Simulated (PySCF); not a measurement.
# One shape, several levels: SiH3I (SMILES [SiH3]I)

We compute a comparison of 6 runs (B3LYP/def2-TZVP, CAM-B3LYP/def2-TZVP, M06-L/def2-TZVP, SVWN5/def2-TZVP, wB97M-V/def2-TZVP, CCSD(T)/def2-TZVP) of SiH3I. 

The calculation is run with PySCF 2.14.0.

3 further runs of the same task are left out: 3 set aside as unsound or not needed. Runs told in other sessions of the task aren't counted.

## Step 1: The molecule

The species is SiH3I (5 atoms), meant as a singlet with charge 0. SMILES: `[SiH3]I`. The coordinates come from a PBE0-D4/def2-TZVP relaxation.

Bond lengths: Si1–I2 2.439 Å, Si1–H3 1.481 Å, Si1–H4 1.481 Å, Si1–H5 1.481 Å. Angles: I2–Si1–H3 108.5°, I2–Si1–H4 108.5°, I2–Si1–H5 108.4°, H3–Si1–H4 110.5°, H3–Si1–H5 110.5°, H4–Si1–H5 110.5°.

## Step 2: The energy at B3LYP/def2-TZVP (core potential) (run 1)

run.py

```python
# [SiH3]I
from pyscf import gto, dft

mol = gto.Mole()
mol.atom = '''
Si  -0.165600   0.069300  -0.077300
I    1.907700  -0.923300   0.737800
H   -1.144400   0.089000   1.033900
H   -0.671300  -0.755700  -1.198400
H    0.123500   1.447000  -0.537300
'''
mol.verbose = 4
mol.basis = 'def2-tzvp'
mol.charge = 0
mol.ecp = {'I': 'def2-svp'}
mol.max_memory = 1860
mol.build()

calc0 = dft.RKS(mol)
calc0.xc = 'b3lyp'
calc0.grids.level = 5
calc0.conv_tol = 1e-10
calc0.kernel()
if not calc0.converged:
    calc0 = calc0.newton().run(calc0.mo_coeff, calc0.mo_occ)

etot = calc0.e_tot
print(f'total energy: {etot:.8f} hartree')
```

On the command line:

```console
OMP_NUM_THREADS=1 python run.py
```

Standard output:

```text
PySCF version 2.14.0

[... 54 lines left out ...]
WARN: HOMO -0.0355548822884228 == LUMO -0.0355462134893365
[... 24 lines left out ...]
converged SCF energy = -589.161728709014
total energy: -589.16172871 hartree
```

Wall time 15 s (1 thread of Arm Neoverse V2, shared host); peak memory 0.54 GiB.

## Step 3: The energy at CAM-B3LYP/def2-TZVP (core potential) (run 2)

run.py

```python
# [SiH3]I
from pyscf import gto, dft

system = gto.M(
    atom='''
Si    -0.312939     0.130958    -0.146076
I      3.605031    -1.744784     1.394240
H     -2.162603     0.168186     1.953788
H     -1.268573    -1.428066    -2.264648
H      0.233381     2.734434    -1.015350
''',
    charge=0,
    ecp={'I': 'def2-svp'},
    verbose=3,
    basis='def2-tzvp',
    max_memory=1860,
    unit='bohr',
)

mf = dft.RKS(system, xc='cam-b3lyp')
mf.grids.level = 5
mf.conv_tol = 1e-10
mf.kernel()
if not mf.converged:
    mf = mf.newton().run(mf.mo_coeff, mf.mo_occ)

e_final = mf.e_tot
print('E = %.10f Eh' % e_final)
```

On the command line:

```console
OMP_NUM_THREADS=1 python run.py
```

Standard output:

```text
converged SCF energy = -589.047953202732
E = -589.0479532027 Eh
```

It took 28 s on 1 thread of Arm Neoverse V2, shared host; peak memory 0.54 GiB.

Runs 3 to 4 aren't shown in full; the table further down has their settings and results.

## Step 4: A single-point energy at wB97M-V/def2-TZVP (core potential) (run 5)

geometry.xyz

```xyz
5
H3ISi
Si    -0.165600     0.069300    -0.077300
I      1.907700    -0.923300     0.737800
H     -1.144400     0.089000     1.033900
H     -0.671300    -0.755700    -1.198400
H      0.123500     1.447000    -0.537300
```

input.py

```python
from pyscf import gto, dft

molecule = gto.Mole()
molecule.atom = 'geometry.xyz'
molecule.max_memory = 1860
molecule.basis = 'def2-tzvp'
molecule.spin = 0
molecule.ecp = {'I': 'def2-svp'}
molecule.verbose = 4
molecule.charge = 0
molecule.build()

calc0 = dft.RKS(molecule)
calc0.xc = 'wb97m-v'
calc0.conv_tol = 1e-10
calc0.grids.level = 5
calc0.nlcgrids.level = 1
calc0.kernel()
if not calc0.converged:
    calc0 = calc0.newton().run(calc0.mo_coeff, calc0.mo_occ)

energy = calc0.e_tot
print('E(%s) = %.9f' % ('WB97M-V', energy))
```

On the command line:

```console
OMP_NUM_THREADS=1 python input.py
```

Standard output:

```text
PySCF version 2.14.0

[... 87 lines left out ...]
converged SCF energy = -588.990148007867
E(WB97M-V) = -588.990148008
```

Run time: 64 s. Hardware: 1 thread of Arm Neoverse V2, shared host; peak memory 0.59 GiB.

## Step 5: The energy at CCSD(T)/def2-TZVP (core potential) (run 6)

run.py

```python
from pyscf import gto, cc

molecule = gto.Mole()
molecule.atom = '''
Si    -0.312939     0.130958    -0.146076
I      3.605031    -1.744784     1.394240
H     -2.162603     0.168186     1.953788
H     -1.268573    -1.428066    -2.264648
H      0.233381     2.734434    -1.015350
'''
molecule.basis = 'def2-tzvp'
molecule.charge = 0
molecule.spin = 0
molecule.unit = 'bohr'
molecule.verbose = 4
molecule.ecp = {'I': 'def2-svp'}
molecule.max_memory = 1860
molecule.build()

mf = molecule.RHF()
mf.conv_tol = 1e-10
mf.kernel()
if not mf.converged:
    mf = mf.newton().run(mf.mo_coeff, mf.mo_occ)

mycc = cc.CCSD(mf, frozen=9)
mycc.kernel()
e_t = mycc.ccsd_t()
energy = mycc.e_tot + e_t
print('Final energy', energy)
```

On the command line:

```console
OMP_NUM_THREADS=1 python run.py
```

Standard output:

```text
PySCF version 2.14.0

[... 61 lines left out ...]
converged SCF energy = -587.38527485769
[... 12 lines left out ...]
Init t2, MP2 energy = -588.002334401365  E_corr(MP2) -0.617059543675853
[... 11 lines left out ...]
CCSD converged
[... 2 lines left out ...]
Final energy -588.011593072486
```

Wall time 57 s (1 thread of Arm Neoverse V2, shared host); peak memory 0.74 GiB.

## Step 6: The series

```
run                                 level  nlc grid  integration grid  energy (Eh)  dipole moment (D) of the reference  HOMO energy (eV)  LUMO energy (eV)  wall time
  1      B3LYP/def2-TZVP (core potential)         –                 5  -589.161729                                1.13             -7.48             -1.00       15 s
  2  CAM-B3LYP/def2-TZVP (core potential)         –                 5  -589.047953                                1.22             -8.97              0.21       28 s
  3      M06-L/def2-TZVP (core potential)         –                 5  -589.211252                                0.89             -6.57             -1.00       32 s
  4      SVWN5/def2-TZVP (core potential)         –                 5  -587.441971                                1.12             -6.73             -1.86      9.3 s
  5    wB97M-V/def2-TZVP (core potential)         1                 5  -588.990148                                1.19             -9.86              0.97       64 s
  6    CCSD(T)/def2-TZVP (core potential)         –                 –  -588.011593                                1.42            -10.23              2.34       57 s
```

## Step 7: What came out

| quantity | value |
| --- | --- |
| run 6: total energy | -588.01159 Eh |
| run 6: dipole moment (Hartree–Fock density) | 1.42 D |
| run 6: HOMO energy (Hartree–Fock orbitals) | -10.23 eV |
| run 6: LUMO energy (Hartree–Fock orbitals) | 2.34 eV |
| run 6: HOMO–LUMO gap (Hartree–Fock orbitals) | 12.58 eV |
| run 6: correlation energy (9 core orbitals frozen) | -626.3 mEh |
| run 6: (T) correction | -14.16 mEh |
| run 6: T1 diagnostic | 0.008 |

**Reading.** Over runs 1, 2, 3, 4, 5 the dipole moment (its size) runs from 0.89 D (M06-L/def2-TZVP) to 1.22 D (CAM-B3LYP/def2-TZVP). Over runs 1, 2, 3, 4, 5 the HOMO–LUMO gap runs from 4.87 eV (SVWN5/def2-TZVP) to 10.83 eV (wB97M-V/def2-TZVP). Totals of different functionals can't be ranked against each other. All runs together took 3.4 min, the longest 64 s.
